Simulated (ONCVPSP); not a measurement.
# Zn: generating and testing an ONCV potential

Do these settings give a usable potential? It is generated, then checked for transferability, scattering, ghosts and hardness.

Method: ONCVPSP 4.0.1.1 (patched build), PBE, scalar-relativistic.

**1. The design**

Typed settings, in words:

| Quantity | Value |
| --- | --- |
| element | zinc (Zn, Z = 30) |
| type | optimised norm-conserving Vanderbilt (ONCV) |
| frozen core | [Ar] |
| valence charge | 12 |
| reference configuration | 3d10 4s1.5 (charge +0.5) |
| partial waves | 4s: rc 1.90 bohr, ncon 4, nbas 8, qcut 3.9 1/bohr, 2 projectors, debl 1.1 Ha; p scattering state at 0.15 Ha: rc 2.10 bohr, ncon 4, nbas 9, qcut 4 1/bohr, 2 projectors, debl 2.1 Ha; 3d: rc 1.00 bohr, ncon 4, nbas 9, qcut 15.7 1/bohr, 2 projectors, debl 2.2 Ha |
| local potential | polynomial inside 0.75 bohr (lpopt 5, dvloc0 2 Ha) |
| core correction | Teter function, fcfact 5.5, rcfact 1.45 |

An earlier all-electron run gives the scale for the radii.

All-electron outer shells of the reference configuration (PBE, scalar-relativistic, ld1.x):

```json
{"shell": "3p", "level (eV)": "-88.02", "outermost node (bohr)": "0.25", "outermost maximum (bohr)": "0.59"}
{"shell": "3d", "level (eV)": "-14.74", "outermost node (bohr)": "–", "outermost maximum (bohr)": "0.57"}
{"shell": "4s", "level (eV)": "-9.84", "outermost node (bohr)": "0.85", "outermost maximum (bohr)": "2.04"}
{"shell": "4p", "level (eV)": "-4.24", "outermost node (bohr)": "0.92", "outermost maximum (bohr)": "2.75"}
```

**2. The generation run**

The input, Zn.dat:

```
# ATOM AND REFERENCE CONFIGURATION
# atsym  z   nc   nv     iexc    psfile
  Zn 30.00    5    2        4      upf
#
#   n    l    f
    1    0    2.00
    2    0    2.00
    2    1    6.00
    3    0    2.00
    3    1    6.00
    3    2   10.00
    4    0    1.50
#
# PSEUDOPOTENTIAL AND OPTIMIZATION
# lmax
    2
#
#   l,   rc,      ep,       ncon, nbas, qcut
    0    1.90    0.00    4    8    3.90
    1    2.10    0.15    4    9    4.00
    2    1.00    0.00    4    9   15.70
#
# LOCAL POTENTIAL
# lloc, lpopt,  rc(5),   dvloc0
    4    5    0.75    2.00
#
# VANDERBILT-KLEINMAN-BYLANDER PROJECTORs
# l, nproj, debl
    0    2    1.10
    1    2    2.10
    2    2    2.20
#
# MODEL CORE CHARGE
# icmod, fcfact, rcfact
    3    5.50    1.45
#
# LOG DERIVATIVE ANALYSIS
# epsh1, epsh2, depsh
   -2.00    5.00    0.02
#
# OUTPUT GRID
# rlmax, drl
    6.00    0.01
#
# TEST CONFIGURATIONS
# ncnf
    4
# nvcnf
#   n    l    f
    2
    3    2   10.00
    4    0    2.00
#
    2
    3    2   10.00
    4    0    1.00
#
    2
    3    2   10.00
    4    0    0.00
#
    2
    3    2    8.00
    4    0    0.00
#
```

Run with:

```
$ oncvpsp.x < Zn.dat > Zn.out
```

The output, Zn.out (without the consistency checks and plot data):

```text
ONCVPSP  (Optimized Norm-Conservinng Vanderbilt PSeudopotential)
scalar-relativistic version 4.0.1.1, modified

#   n    l    f        energy (Ha)
    1    0    2.00    -3.5023462E+02
    2    0    2.00    -4.2734871E+01
    2    1    6.00    -3.7064580E+01
    3    0    2.00    -4.9188384E+00
    3    1    6.00    -3.2348861E+00
    3    2   10.00    -5.4168224E-01
    4    0    1.50    -3.6163465E-01

Reference configufation results
  iterations    28
  all-electron total energy (Ha)   -1.79587392D+03

Begin loop to  construct optimized pseudo wave functions
and semi-local pseudopoentials for all angular momenta

   Wellstate for l =  0  n =  5
     eigenvalue =   0.7384
     asymptotic potential =   1.2384
     half-point radius =  3.6394

Calculating optimized projector #   1

 for l=   0

    Fraction of norm inside rc  0.289276
    Optimizing pswf for qcut=   3.89 a_B^-1,  ecut=   7.57 Ha
    Residual kinetic energy error=  2.58D-04 Ha

    Energy error per electron        Cutoff
         Ha          eV             Ha
         0.01000     0.27211        4.12
         0.00100     0.02721        6.39
         0.00010     0.00272       11.96
         0.00001     0.00027       40.87

Calculating optimized projector #   2

 for l=   0

    Fraction of norm inside rc  0.201488
    Optimizing pswf for qcut=   3.89 a_B^-1,  ecut=   7.57 Ha
    Residual kinetic energy error=  5.96D-04 Ha

    Energy error per electron        Cutoff
         Ha          eV             Ha
         0.01000     0.27211        5.08
         0.00100     0.02721        7.18
         0.00010     0.00272       32.60
         0.00001     0.00027       63.45

WARNING wellstate: moderately localized bound state found for n= 4 l=  1
WARNING scattering state with energy  0.05000000
WARNING will be used for the first projector

   Wellstate for l =  1  n =  5
     eigenvalue =   0.0500
     asymptotic potential =   0.5500
     half-point radius = 13.8678

   Wellstate for l =  1  n =  6
     eigenvalue =   2.1500
     asymptotic potential =   2.6500
     half-point radius =  4.0571

Calculating optimized projector #   1

 for l=   1

    Fraction of norm inside rc  0.073174
    Optimizing pswf for qcut=   3.99 a_B^-1,  ecut=   7.96 Ha
    Residual kinetic energy error=  2.65D-05 Ha

    Energy error per electron        Cutoff
         Ha          eV             Ha
         0.01000     0.27211        1.08
         0.00100     0.02721        2.90
         0.00010     0.00272        6.56
         0.00001     0.00027       13.05

Calculating optimized projector #   2

 for l=   1

    Fraction of norm inside rc  0.135396
    Optimizing pswf for qcut=   3.99 a_B^-1,  ecut=   7.96 Ha
    Residual kinetic energy error=  1.18D-03 Ha

    Energy error per electron        Cutoff
         Ha          eV             Ha
         0.01000     0.27211        6.23
         0.00100     0.02721        8.24
         0.00010     0.00272       17.77
         0.00001     0.00027       67.56

   Wellstate for l =  2  n =  5
     eigenvalue =   1.6583
     asymptotic potential =   2.1583
     half-point radius =  3.6544

Calculating optimized projector #   1

 for l=   2

    Fraction of norm inside rc  0.677068
    Optimizing pswf for qcut=  15.71 a_B^-1,  ecut= 123.47 Ha
    Residual kinetic energy error=  3.59D-06 Ha

    Energy error per electron        Cutoff
         Ha          eV             Ha
         0.01000     0.27211       82.51
         0.00100     0.02721       97.50
         0.00010     0.00272      108.85
         0.00001     0.00027      118.28

Calculating optimized projector #   2

 for l=   2

    Fraction of norm inside rc  0.045924
    Optimizing pswf for qcut=  15.71 a_B^-1,  ecut= 123.47 Ha
    Residual kinetic energy error=  1.68D-06 Ha

    Energy error per electron        Cutoff
         Ha          eV             Ha
         0.01000     0.27211       70.36
         0.00100     0.02721       89.58
         0.00010     0.00272      104.34
         0.00001     0.00027      115.47

Construct Vanderbilt / Kleinmman-Bylander projectors

B matrix Hermiticity error, ll=   0
   1   2    5.4142E-05

  Orthonormal projector coefficients  9.2860E+00  7.6391E-01

B matrix Hermiticity error, ll=   1
   1   2    4.7510E-05

  Orthonormal projector coefficients  6.5672E+00  4.5736E-01

B matrix Hermiticity error, ll=   2
   1   2   -2.4331E-04

  Orthonormal projector coefficients -1.4238E+01 -3.8617E+00

Model core correction analysis
  based on d2Exc/dn_idn_j

d2excae - all-electron derivatives

   -2.768290D-02   -7.001008D-03
   -6.999216D-03   -3.789726D-02

d2excps - pseudofunction derivatives with no core correction

   -4.465524D-02   -7.465434D-03
   -7.462996D-03   -3.940238D-02

rms 2nd derivative error    8.525790E-03

rmatch, rhocmatch    0.8348   12.3548

Teter function model core charge with specified parameters

d2excps - pseudofunction derivatives with core correction

   -2.946780D-02   -6.714157D-03
   -6.712202D-03   -3.810743D-02

rms 2nd derivative error    9.212318E-04

Pseudoatom total energy  -62.930779

Diagnostic tests using Vanderbilt-Kleinman-Bylander pseudopotentials
  1 or more projectors used as specified by nproj input data

   l    rcore       rmatch      e in        delta e   norm test  slope test

   0   1.9059751   1.9638446  -0.3616347  -0.0000009   1.0000239   0.9999924
   0   1.9059751   1.9638446   0.7383653   0.0000026   1.0001270   1.0001270

   1   2.1100021   2.1740663   0.0500000   0.0000018   1.0000418   1.0000418
   1   2.1100021   2.1740663   2.1500000   0.0000052   0.9997846   0.9997846

   2   1.0049241   1.0354358  -0.5416822  -0.0000098   1.0001615   1.0001704
   2   1.0049241   1.0354358   1.6583178  -0.0000074   1.0004003   1.0004003

 Testing for bound ghosts
   n   l    E NL Schr. Eq   E Basis Diag.   E Cutoff

       0                       -6.665179     71.67  WARNING - GHOST(-)
   1   0       -0.361636       -0.353418     71.67

   2   1       -0.155939       -0.133383     88.36

   3   2       -0.541692       -0.528954    438.73

 Testing for highly-localized positive-energy ghosts
       l    <radius>/rc     E Basis Diag.   E Cutoff

       1        0.245377        1.916822     88.36  WARNING - GHOST(+)

Test configuration 0

   n   l     f        eae           eps        diff
   1   0  2.0000 -350.23462432
   2   0  2.0000  -42.73487074
   2   1  6.0000  -37.06457964
   3   0  2.0000   -4.91883836
   3   1  6.0000   -3.23488610
   3   2 10.0000   -0.54168224   -0.54169208   -9.83D-06
   4   0  1.5000   -0.36163465   -0.36163552   -8.67D-07

    Total energies and differences
      AE_ref= -1.79587392D+03  AE_tst= -1.79587392D+03  dif=  0.00D+00
      PS_ref= -6.29307795D+01  PS_tst= -6.29307795D+01  dif= -2.34D-13
      PSP excitation error=  2.34D-13

Test configuration 1

   n   l     f        eae           eps        diff
   1   0  2.0000 -350.06445616
   2   0  2.0000  -42.56792348
   2   1  6.0000  -36.89736575
   3   0  2.0000   -4.74920109
   3   1  6.0000   -3.06498485
   3   2 10.0000   -0.37265387   -0.37357746   -9.24D-04
   4   0  2.0000   -0.21971926   -0.21956236    1.57D-04

    Total energies and differences
      AE_ref= -1.79587392D+03  AE_tst= -1.79601874D+03  dif= -1.45D-01
      PS_ref= -6.29307795D+01  PS_tst= -6.30755701D+01  dif= -1.45D-01
      PSP excitation error= -3.03D-05

Test configuration 2

   n   l     f        eae           eps        diff
   1   0  2.0000 -350.42135238
   2   0  2.0000  -42.91734076
   2   1  6.0000  -37.24740084
   3   0  2.0000   -5.10449800
   3   1  6.0000   -3.42081080
   3   2 10.0000   -0.72618666   -0.72509979    1.09D-03
   4   0  1.0000   -0.51441851   -0.51469919   -2.81D-04

    Total energies and differences
      AE_ref= -1.79587392D+03  AE_tst= -1.79565534D+03  dif=  2.19D-01
      PS_ref= -6.29307795D+01  PS_tst= -6.27121098D+01  dif=  2.19D-01
      PSP excitation error= -8.95D-05

Test configuration 3

   n   l     f        eae           eps        diff
   1   0  2.0000 -350.83756540
   2   0  2.0000  -43.32207430
   2   1  6.0000  -37.65307431
   3   0  2.0000   -5.51656336
   3   1  6.0000   -3.83325218
   3   2 10.0000   -1.13393886   -1.13025485    3.68D-03

    Total energies and differences
      AE_ref= -1.79587392D+03  AE_tst= -1.79497759D+03  dif=  8.96D-01
      PS_ref= -6.29307795D+01  PS_tst= -6.20336284D+01  dif=  8.97D-01
      PSP excitation error= -8.19D-04

Test configuration 4

   n   l     f        eae           eps        diff
   1   0  2.0000 -352.54641119
   2   0  2.0000  -45.07578734
   2   1  6.0000  -39.40284490
   3   0  2.0000   -7.15814426
   3   1  6.0000   -5.45753947
   3   2  8.0000   -2.69551654   -2.73468290   -3.92D-02

    Total energies and differences
      AE_ref= -1.79587392D+03  AE_tst= -1.79121638D+03  dif=  4.66D+00
      PS_ref= -6.29307795D+01  PS_tst= -5.82465000D+01  dif=  4.68D+00
      PSP excitation error= -2.67D-02
```

It took 5.5 s on 1 thread of Neoverse-N1, shared host.

The projector energies used in the p channel were 0.050, 2.150 Ha; the program set a typed value aside.

Partial waves on a coarse radial grid (AE all-electron, PS pseudo):

```
r (bohr)   3d AE   3d PS    4s AE   4s PS
   0.105  0.1363  0.0376   0.1246  0.0058
   0.210  0.4793  0.2482   0.1223  0.0139
   0.315  0.7819  0.6139  -0.0974  0.0267
   0.420  0.9625  0.9547  -0.2555  0.0465
   0.525  1.0327  1.1192  -0.2931  0.0750
   0.630  1.0281  1.1077  -0.2386  0.1126
   0.735  0.9808  1.0152  -0.1328  0.1588
   0.840  0.9131  0.9192  -0.0064  0.2120
   0.945  0.8379  0.8379   0.1213  0.2702
   1.050  0.7624  0.7623   0.2401  0.3317
   1.155  0.6902  0.6901   0.3448  0.3946
   1.260  0.6230  0.6229   0.4337  0.4567
   1.365  0.5614  0.5613   0.5069  0.5153
   1.470  0.5055  0.5055   0.5652  0.5673
   1.575  0.4551  0.4550   0.6102  0.6103
   1.680  0.4096  0.4096   0.6431  0.6430
   1.785  0.3688  0.3688   0.6657  0.6656
   1.890  0.3322  0.3321   0.6792  0.6792
   1.995  0.2992  0.2992   0.6851  0.6851
   2.100  0.2696  0.2696   0.6845  0.6845
   2.205  0.2430  0.2429   0.6785  0.6785
   2.310  0.2190  0.2190   0.6680  0.6679
   2.415  0.1975  0.1974   0.6538  0.6538
   2.520  0.1780  0.1780   0.6367  0.6366
   2.625  0.1605  0.1605   0.6172  0.6172
   2.730  0.1448  0.1447   0.5961  0.5960
```

Densities times 4π (e/bohr³); a dash where the program caps the true core:

```
r (bohr)  pseudo valence  true core  model core
   0.105            1.29          –       66.35
   0.315           37.98      146.1       54.78
   0.525           45.49      48.73       37.07
   0.735           19.16      20.83       20.22
   0.945           7.986      6.667        8.63
   1.155           3.745      1.945       2.725
   1.365           1.905     0.5549      0.5683
   1.575            1.06     0.1586     0.05732
   1.785          0.6354    0.04579   0.0002461
   1.995          0.4018    0.01341     0.00142
   2.205          0.2634   0.003979   0.0005204
   2.415          0.1768   0.001195   5.179e-07
   2.625          0.1203  0.0003625   6.386e-05
```

**3. The configuration tests of the same run**

The tests as a table, with energies relative to 3d10 4s1.5.

```tsv
valence configuration	charge	ΔE all-electron (eV)	error AE − PS (meV)
3d10 4s2	0	-3.941	-0.8
3d10 4s1	+1	5.948	-2.4
3d10 4s0	+2	24.390	-22
3d8 4s0	+4	126.739	-727
```

**4. Does it scatter like the atom?**

Taken from the files of the generation run. The phase is arctan(r·R′/R) of the radial function R, unwrapped, with energies in Ha. A pole is an energy at which the radial function vanishes at the test radius. The pseudo phase is shifted by a multiple of π to meet the all-electron one at the reference energy. Levels narrower than the energy grid can be missing from the poles. The last column is the largest difference on the grid between −0.5 and +0.5 Ha.

```tsv
channel	radius (bohr)	reference (Ha)	poles AE	poles PS	window around the reference with phases within 0.05 rad (Ha)	largest difference near zero (rad)
s	1.93	-0.36	1.80	1.79	below 3.6	0.000
p	2.14	0.05	1.78	1.77, 1.92	below 1.9	0.002
d	1.02	-0.54	1.34	1.34	the whole range	0.000
```

Phases (rad) along the scan:

```
E (Ha)    p AE    p PS    s AE    s PS
 -1.98   1.226   1.219   1.087   1.085
 -1.62   1.163   1.158   0.965   0.964
 -1.26   1.064   1.060   0.746   0.745
 -0.90   0.885   0.880   0.311   0.310
 -0.54   0.496   0.492  -0.380  -0.380
 -0.18  -0.284  -0.285  -0.915  -0.915
  0.18  -0.941  -0.941  -1.190  -1.190
  0.54  -1.240  -1.240  -1.339  -1.339
  0.90  -1.389  -1.390  -1.432  -1.432
  1.26  -1.481  -1.482  -1.497  -1.497
  1.62  -1.546  -1.547  -1.548  -1.549
  1.98  -1.601  -4.742  -1.592  -1.593
  2.34  -1.654  -4.795  -1.633  -1.636
  2.70  -1.713  -4.853  -1.675  -1.681
  3.06  -1.791  -4.929  -1.723  -1.737
  3.42  -1.920  -5.050  -1.784  -1.817
  3.78  -2.202  -5.308  -1.871  -1.961
  4.14  -3.023  -6.055  -2.017  -2.342
  4.50  -3.980  -7.067  -2.319  -3.525
  4.86  -4.319  -7.444  -3.026  -4.260
```

**5. Convergence and ghost test**

Read off the output, the cutoffs (Ha) at which the residual kinetic energy of the hardest occupied pseudo-wave falls to 1 and 0.1 mHa per electron: 98 Ha and 109 Ha.

The program's own ghost test: GHOST(-) flagged for s at -181.4 eV; GHOST(+) flagged for p at 52.2 eV.

Cutoff (Ha) at which the first wave of each channel reaches a given error (Ha per electron):

```
  error     s     p      d
1.0e-02   4.1   1.1   82.5
3.2e-03   5.2   1.5   90.5
1.0e-03   6.4   2.9   97.5
3.2e-04   7.5   5.2  103.6
1.0e-04  12.0   6.6  108.8
3.2e-05  24.5   7.8  113.8
1.0e-05  40.9  13.0  118.3
```

**6. Results**

| quantity | value |
| --- | --- |
| cutoffs for 1 and 0.1 mHa per electron, occupied waves | 98 Ha and 109 Ha |
| bound ghosts | s at -181.37 eV |
| GHOST(+) flags | p at 52 eV |
| largest test error (AE − PS) | -727 meV, for 3d8 4s0 |
| largest phase difference near zero energy, channels read | 0.002 rad |
| rms error of d²Exc/dn², without and with the model core | 8.53 and 0.92 mHa |
| projector energies reset by the program | p: 0.050, 2.150 Ha |

It has a bound ghost (s), a state that the atom doesn't have, and that rules the file out. By total energies transferability is poor: the largest error is 727 meV on 126.7 eV, for 3d8 4s0. That test lies far up in energy; among those under 40 eV, nearer to bonding, the largest error is 22 meV. By its cutoff, 98 Ha for the looser tolerance, it is very hard. At the looser tolerance the 3d wave is the slowest; 4s needs 6 Ha. Near zero energy the phases of the channels with partial waves agree within 0.002 rad. The program also flags highly localised states, GHOST(+) (p). These are tests on the free atom; a crystal test is still owed.
